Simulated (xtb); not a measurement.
# InSiH4SO (SMILES [SiH3][O][In][SH]) at GFN1-xTB

What is the energy change on altering one bond length of InSiH4SO at GFN1-xTB? 

The results are computed with xtb 6.7.1.

20 further runs of the same task are left out: 20 set aside as unsound or not needed.

## 1. The system as given

The species is InSiH4SO (8 atoms), meant as a doublet with charge 0. As SMILES, `[SiH3][O][In][SH]`. Geometry: a GFN2-xTB relaxation, a rough one for these elements and not checked as a minimum. This is one conformer, not always the lowest.

Bond lengths: Si1–O2 1.562 Å, O2–In3 2.261 Å, In3–S4 2.925 Å, Si1–H5 1.468 Å, Si1–H6 1.585 Å, Si1–H7 1.465 Å, S4–H8 1.330 Å. Angles: Si1–O2–In3 131.7°, O2–In3–S4 83.3°, O2–Si1–H5 114.2°, O2–Si1–H6 101.9°, O2–Si1–H7 115.1°, In3–S4–H8 90.0°, H5–Si1–H6 104.4°, H5–Si1–H7 114.1°, H6–Si1–H7 105.2°.

## 2. Energy and forces at GFN1-xTB

geom.xyz

```xyz
8

Si     0.76151     0.92604     0.31444
O      1.43180    -0.42725    -0.08329
In     0.61026    -2.27301    -1.09881
S     -1.94600    -0.88456    -0.79718
H      0.70834     1.16789     1.76148
H     -0.74794     0.67598    -0.09831
H      1.18873     2.08630    -0.47197
H     -2.00670    -1.27140     0.47365
```

Launch:

```console
$ xtb geom.xyz --gfn 1 --grad --uhf 1 | tee out.txt
```

Standard output:

```text
* xtb version 6.7.1
[...]
          :  # basis functions                  42          :
[...]
          :  # electrons                        23          :
[...]
          :  Hamiltonian                  GFN1-xTB          :
[...]
          :  net charge                          0          :
          :  unpaired electrons                  1          :
[...]
   *** convergence criteria satisfied after 11 iterations ***
[...]
         ::                     SUMMARY                     ::
         :::::::::::::::::::::::::::::::::::::::::::::::::::::
         :: total energy             -14.058476752872 Eh    ::
         :: gradient norm              0.032202170414 Eh/a0 ::
         :: HOMO-LUMO gap              5.446589239545 eV    ::
         ::.................................................::
         :: SCC energy               -14.114026616162 Eh    ::
         :: -> electrostatic           0.059105622413 Eh    ::
         :: repulsion energy           0.058764968370 Eh    ::
         :: dispersion energy         -0.003215105079 Eh    ::
         :: halogen bond corr.         0.000000000000 Eh    ::
         :: add. restraining           0.000000000000 Eh    ::
         :: total charge              -0.000000000000 e     ::
         :::::::::::::::::::::::::::::::::::::::::::::::::::::
[...]
        12        1.0000           -0.3509930              -9.5510 (HOMO)
        13                         -0.1508345              -4.1044 (LUMO)
[...]
     #   Z sym  total        # sym  WBO       # sym  WBO       # sym  WBO
 ---------------------------------------------------------------------------
     1  14 Si   4.558 --     2 O    1.819     7 H    0.919     5 H    0.919
                             6 H    0.661     4 S    0.179
     2   8 O    2.361 --     1 Si   1.819     3 In   0.489
     3  49 In   1.047 --     2 O    0.489     4 S    0.449
     4  16 S    1.958 --     8 H    0.973     3 In   0.449     6 H    0.289
                             1 Si   0.179
     5   1 H    0.994 --     1 Si   0.919
     6   1 H    0.983 --     1 Si   0.661     4 S    0.289
     7   1 H    0.994 --     1 Si   0.919
     8   1 H    0.997 --     4 S    0.973
 ---------------------------------------------------------------------------
[...]
          | TOTAL ENERGY              -14.058476752872 Eh   |
          | GRADIENT NORM               0.032202170414 Eh/α |
          | HOMO-LUMO GAP               5.446589239545 eV   |
           -------------------------------------------------
[...]
```

Standard error:

```text
normal termination of xtb
```

It took 0.051 s on 1 thread of Intel Xeon Platinum 8488C (Sapphire Rapids), shared host.

## 3. The distorted shape, same level

detailed.inp

```
$chrg 0
$spin 1
$end
```

in.coord

```
$coord angs
     0.6609850     1.1289970     0.3740890  Si
     1.4318000    -0.4272500    -0.0832900  O
     0.6102600    -2.2730100    -1.0988100  In
    -1.9460000    -0.8845600    -0.7971800  S
     0.6078150     1.3708470     1.8211290  H
    -0.8484650     0.8789370    -0.0386610  H
     1.0882050     2.2892570    -0.4123210  H
    -2.0067000    -1.2714000     0.4736500  H
$end
```

Launch:

```console
$ xtb in.coord --gfn 1 --json --grad --input detailed.inp > xtb.out
```

Standard output:

```text
* xtb version 6.7.1
[...]
          :  # basis functions                  42          :
[...]
          :  # electrons                        23          :
[...]
          :  Hamiltonian                  GFN1-xTB          :
[...]
          :  net charge                          0          :
          :  unpaired electrons                  1          :
[...]
   *** convergence criteria satisfied after 11 iterations ***
[...]
         ::                     SUMMARY                     ::
         :::::::::::::::::::::::::::::::::::::::::::::::::::::
         :: total energy             -14.030910816852 Eh    ::
         :: gradient norm              0.144759204824 Eh/a0 ::
         :: HOMO-LUMO gap              5.294676109818 eV    ::
         ::.................................................::
         :: SCC energy               -14.063807060752 Eh    ::
         :: -> electrostatic           0.069438573296 Eh    ::
         :: repulsion energy           0.036088248847 Eh    ::
         :: dispersion energy         -0.003192004946 Eh    ::
         :: halogen bond corr.         0.000000000000 Eh    ::
         :: add. restraining           0.000000000000 Eh    ::
         :: total charge               0.000000000000 e     ::
         :::::::::::::::::::::::::::::::::::::::::::::::::::::
[...]
        12        1.0000           -0.3682090             -10.0195 (HOMO)
        13                         -0.1736333              -4.7248 (LUMO)
[...]
     #   Z sym  total        # sym  WBO       # sym  WBO       # sym  WBO
 ---------------------------------------------------------------------------
     1  14 Si   4.411 --     2 O    1.645     7 H    0.921     5 H    0.921
                             6 H    0.700     4 S    0.176
     2   8 O    2.276 --     1 Si   1.645     3 In   0.571
     3  49 In   1.073 --     2 O    0.571     4 S    0.419
     4  16 S    1.891 --     8 H    0.974     3 In   0.419     6 H    0.259
                             1 Si   0.176
     5   1 H    0.997 --     1 Si   0.921
     6   1 H    0.990 --     1 Si   0.700     4 S    0.259
     7   1 H    0.997 --     1 Si   0.921
     8   1 H    0.995 --     4 S    0.974
 ---------------------------------------------------------------------------
[...]
          | TOTAL ENERGY              -14.030910816852 Eh   |
          | GRADIENT NORM               0.144759204824 Eh/α |
          | HOMO-LUMO GAP               5.294676109818 eV   |
           -------------------------------------------------
[...]
```

Standard error:

```text
normal termination of xtb
```

Wall time 0.042 s (1 thread of Intel Xeon Platinum 8488C (Sapphire Rapids), shared host).

## 4. What came out

Level: GFN1-xTB.

```
                                                          quantity         value
                                         first shape: total energy  -14.05848 Eh
                                        first shape: dipole moment        2.97 D
                          first shape: HOMO energy (partly filled)      -9.55 eV
                                          first shape: LUMO energy      -4.10 eV
                                    first shape: dispersion energy  -8.44 kJ/mol
                             first shape: largest force on an atom    0.975 eV/Å
                                     distorted shape: total energy  -14.03091 Eh
                                    distorted shape: dipole moment        2.31 D
                      distorted shape: HOMO energy (partly filled)     -10.02 eV
                                      distorted shape: LUMO energy      -4.72 eV
                                distorted shape: dispersion energy  -8.38 kJ/mol
                         distorted shape: largest force on an atom    5.793 eV/Å
energy change with the Si1–O2 bond stretched from 1.562 to 1.796 Å      0.750 eV
```

In words: With the Si1–O2 bond stretched from 1.562 to 1.796 Å the energy rises by 0.75 eV (17.3 kcal/mol). The first shape isn't relaxed at this level, so the change isn't measured from a minimum. The largest force (first shape) is 0.97 eV/Å: the shape isn't a stationary point for this species at this level. Mulliken charges (distorted shape) run from -0.57 on O2 to +0.42 on In3.
